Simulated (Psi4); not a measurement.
# CH6O3Sn (SMILES C[Sn](O)(O)O) at MP3/def2-SVP (core potential)

What is the vertical singlet–triplet gap of CH6O3Sn at MP3/def2-SVP (core potential)? 

Program for the calculation: Psi4 1.11.

2 further runs of the same task are left out: 2 set aside as unsound or not needed. Runs told in other sessions of the task aren't counted.

### 1 The structure to begin with

The species is CH6O3Sn (11 atoms), meant as a singlet with charge 0. SMILES: `C[Sn](O)(O)O`. The shape is that of a PBE0-D4/def2-TZVP optimisation. This is one conformer, not always the lowest.

Bond lengths: C1–Sn2 2.109 Å, Sn2–O3 1.959 Å, Sn2–O4 1.959 Å, Sn2–O5 1.959 Å, C1–H6 1.089 Å, C1–H7 1.089 Å, C1–H8 1.089 Å, O3–H9 0.961 Å, O4–H10 0.961 Å, O5–H11 0.961 Å. Some angles: C1–Sn2–O3 112.6°, C1–Sn2–O4 112.6°, C1–Sn2–O5 112.6°, O3–Sn2–O4 106.2°, O3–Sn2–O5 106.2°, O4–Sn2–O5 106.2°, Sn2–C1–H6 109.0°, Sn2–C1–H7 109.1°, Sn2–C1–H8 109.0°, Sn2–O3–H9 111.8°.

### 2 A single-point energy at MP3/def2-SVP (core potential)

ch6o3sn.inp reads:

```
memory 2200 mb

molecule {
  0 1
  C
  Sn 1 r2
  O 2 r3 1 a3
  O 2 r4 3 a4 1 d4
  O 2 r5 4 a5 3 d5
  H 1 r6 2 a6 4 d6
  H 1 r7 6 a7 2 d7
  H 1 r8 6 a8 7 d8
  H 3 r9 2 a9 4 d9
  H 4 r10 2 a10 3 d10
  H 5 r11 2 a11 4 d11

  r2 = 2.108701
  r3 = 1.959427
  a3 = 112.55584
  r4 = 1.95942
  a4 = 106.2045
  d4 = 123.62201
  r5 = 1.959434
  a5 = 106.1926
  d5 = -112.7706
  r6 = 1.089022
  a6 = 109.04931
  d6 = -32.86773
  r7 = 1.08903
  a7 = 109.89108
  d7 = -119.48331
  r8 = 1.089035
  a8 = 109.88951
  d8 = -121.04142
  r9 = 0.960904
  a9 = 111.82647
  d9 = -6.31833
  r10 = 0.960906
  a10 = 111.81589
  d10 = 106.52736
  r11 = 0.960908
  a11 = 111.82382
  d11 = 106.52137
  symmetry c1
  no_reorient
  no_com
}

set globals {
  reference       rhf
  puream          true
  e_convergence   1e-09
  d_convergence   1e-08
  scf_type        pk
  num_frozen_docc 8
  mp_type         conv
}

E, wfn = energy('mp3/def2-SVP', return_wfn=True)
```

Started as:

```sh
$ psi4 -i ch6o3sn.inp -o ch6o3sn.out -n 1
```

ch6o3sn.out:

```text
[...]
    !!!  WARNING: ECP capability is in beta. Please check occupations closely.  !!!
[...]
  Running in c1 symmetry.
[...]
  Nuclear repulsion =  302.222059264142729
[...]
  Multiplicity = 1
[...]
  Nalpha       = 29
  Nbeta        = 29
[...]
    Number of basis functions: 112
[...]
   @RHF iter   1:  -478.81270120819801   -2.74623e+00   7.57446e-03 DIIS/ADIIS
[...]
   @RHF iter  12:  -479.12303448575727   -1.01750e-11   5.32360e-09 DIIS
[...]
    Orbital Energies [Eh]
    ---------------------
    Doubly Occupied:
       1A    -20.538037     2A    -20.538028     3A    -20.538023
       4A    -11.250301     5A     -5.893100     6A     -4.085036
       7A     -4.085036     8A     -4.082929     9A     -1.383163
      10A     -1.383159    11A     -1.360762    12A     -1.350447
      13A     -1.350444    14A     -1.283736    15A     -1.242961
      16A     -1.242959    17A     -0.947014    18A     -0.699240
      19A     -0.646699    20A     -0.646683    21A     -0.580808
      22A     -0.580800    23A     -0.566267    24A     -0.511332
      25A     -0.508168    26A     -0.508146    27A     -0.474047
      28A     -0.474036    29A     -0.438823
[...]
  @RHF Final Energy:  -479.12303448575727
   => Energetics <=
    Nuclear Repulsion Energy =            302.2220592641427288
    One-Electron Energy =               -1344.3098173610517279
    Two-Electron Energy =                 562.9647236111518396
    Total Energy =                       -479.1230344857572163
[...]
 Multipole Moments:
 ------------------------------------------------------------------------------------
     Multipole            Electronic (a.u.)      Nuclear  (a.u.)        Total (a.u.)
 ------------------------------------------------------------------------------------
 L = 1.  Multiply by 2.5417464519 to convert [e a0] to [Debye]
 Dipole X            :         -0.0014309            0.0020151            0.0005842
 Dipole Y            :          0.0024577           -0.0023204            0.0001374
 Dipole Z            :          0.1724447           -0.2250569           -0.0526122
 Magnitude           :                                                    0.0526156
[...]
	SCS-MP2 Total Energy (a.u.)        :  -479.93093398999042
	SOS-MP2 Total Energy (a.u.)        :  -479.92035708585303
[...]
	SOS-PI-MP2 Total Energy (a.u.)     :  -479.98168959355269
[...]
	MP2 Total Energy (a.u.)            :  -479.95208779826521
[...]
	SCS-MP3 Total Energy (a.u.)        :  -479.93494318898439
[...]
	MP3 Total Energy (a.u.)            :  -479.96812459424103
[...]
```

It took 15 s on 1 thread of AMD EPYC 9R45 (Zen 5), shared host; peak memory 1.1 GiB.

### 3 The triplet, same level

input.in reads:

```
memory 2200 mb

molecule {
  0 3
  C     -1.634780     0.821450     0.161210
  Sn     0.242220    -0.121540    -0.023890
  O      0.658370    -1.274060     1.505120
  O      1.718000     1.160190    -0.160160
  O      0.358560    -1.259930    -1.614460
  H     -1.512400     1.751180     0.714920
  H     -2.026840     1.031120    -0.832930
  H     -2.314250     0.158830     0.695300
  H      1.532360    -1.093390     1.861260
  H      2.293460     0.964390    -0.904370
  H      0.685300    -2.138250    -1.402000
  symmetry c1
}

set {
  reference uhf
  puream true
  e_convergence 1e-09
  d_convergence 1e-08
  scf_type pk
  num_frozen_docc 8
  maxiter 100
  mp_type conv
}

energy_value, wavefunction = energy('mp3/def2-SVP', return_wfn=True)
```

Started as:

```sh
$ psi4 input.in input.out -n 1
```

input.out:

```text
[...]
    !!!  WARNING: ECP capability is in beta. Please check occupations closely.  !!!
[...]
  Running in c1 symmetry.
[...]
  Nuclear repulsion =  302.222051701947294
[...]
  Multiplicity = 3
[...]
  Nalpha       = 30
  Nbeta        = 28
[...]
    Number of basis functions: 112
[...]
   @UHF iter   1:  -478.51563569326686   -2.49501e+00   7.73808e-03 DIIS/ADIIS
[...]
   @UHF iter  20:  -478.85952874596768   -9.72022e-12   8.93351e-09 DIIS
[...]
   @S^2 Observed:                2.024514096E+00
[...]
    Orbital Energies [Eh]
    ---------------------
    Alpha Occupied:
       1A    -20.528019     2A    -20.528004     3A    -20.527990
       4A    -11.309186     5A     -5.891735     6A     -4.087172
       7A     -4.075084     8A     -4.075083     9A     -1.377933
      10A     -1.377926    11A     -1.369408    12A     -1.344639
      13A     -1.344634    14A     -1.287068    15A     -1.243887
      16A     -1.243882    17A     -1.053688    18A     -0.721563
      19A     -0.657768    20A     -0.657758    21A     -0.633708
      22A     -0.633696    23A     -0.596125    24A     -0.555687
      25A     -0.513884    26A     -0.513860    27A     -0.481689
      28A     -0.473304    29A     -0.473286    30A     -0.159374
    Alpha Virtual:
[...]
  @UHF Final Energy:  -478.85952874596768
   => Energetics <=
    Nuclear Repulsion Energy =            302.2220517019472936
    One-Electron Energy =               -1344.0916368161588252
    Two-Electron Energy =                 563.0100563682439088
    Total Energy =                       -478.8595287459676229
  UHF NO Occupations:
  HONO-2 :   28  A 1.9964577
  HONO-1 :   29  A 1.0000000
  HONO-0 :   30  A 1.0000000
  LUNO+0 :   31  A 0.0035423
  LUNO+1 :   32  A 0.0035340
[...]
 Multipole Moments:
 ------------------------------------------------------------------------------------
     Multipole            Electronic (a.u.)      Nuclear  (a.u.)        Total (a.u.)
 ------------------------------------------------------------------------------------
 L = 1.  Multiply by 2.5417464519 to convert [e a0] to [Debye]
 Dipole X            :         -0.7386301           -0.2015278           -0.9401578
 Dipole Y            :          0.3733682            0.0980447            0.4714129
 Dipole Z            :          0.0721665            0.0208691            0.0930357
 Magnitude           :                                                    1.0558326
[...]
	SCS-MP2 Total Energy (a.u.)        :  -479.66162623658187
	SOS-MP2 Total Energy (a.u.)        :  -479.64897133214708
[...]
	SOS-PI-MP2 Total Energy (a.u.)     :  -479.70969768493012
[...]
	MP2 Total Energy (a.u.)            :  -479.68693604545149
[...]
	SCS-MP3 Total Energy (a.u.)        :  -479.66498349578274
[...]
	MP3 Total Energy (a.u.)            :  -479.70036508225496
[...]
```

It took 33 s on 1 thread of AMD EPYC 9R45 (Zen 5), shared host; peak memory 1.1 GiB.

### 4 Outcome

At MP3/def2-SVP (core potential), 8 core orbitals frozen:

| quantity | value |
| --- | --- |
| singlet: total energy | -479.96812 Eh |
| singlet: HOMO energy (Hartree–Fock orbitals) | -11.94 eV |
| singlet: LUMO energy (Hartree–Fock orbitals) | 3.11 eV |
| singlet: HOMO–LUMO gap (Hartree–Fock orbitals) | 15.05 eV |
| singlet: correlation energy (8 core orbitals frozen) | -845.1 mEh |
| triplet: total energy | -479.70037 Eh |
| triplet: HOMO energy (Hartree–Fock orbitals) (highest over α and β) | -4.34 eV |
| triplet: LUMO energy (Hartree–Fock orbitals) (lowest over α and β) | -2.70 eV |
| triplet: correlation energy (8 core orbitals frozen) | -840.8 mEh |
| triplet: ⟨S²⟩ of the reference determinant | 2.025 |
| vertical energy of the triplet above the singlet | 7.286 eV |

**Reading.** At this shape the triplet lies 7.29 eV (703 kJ/mol) above the singlet. 
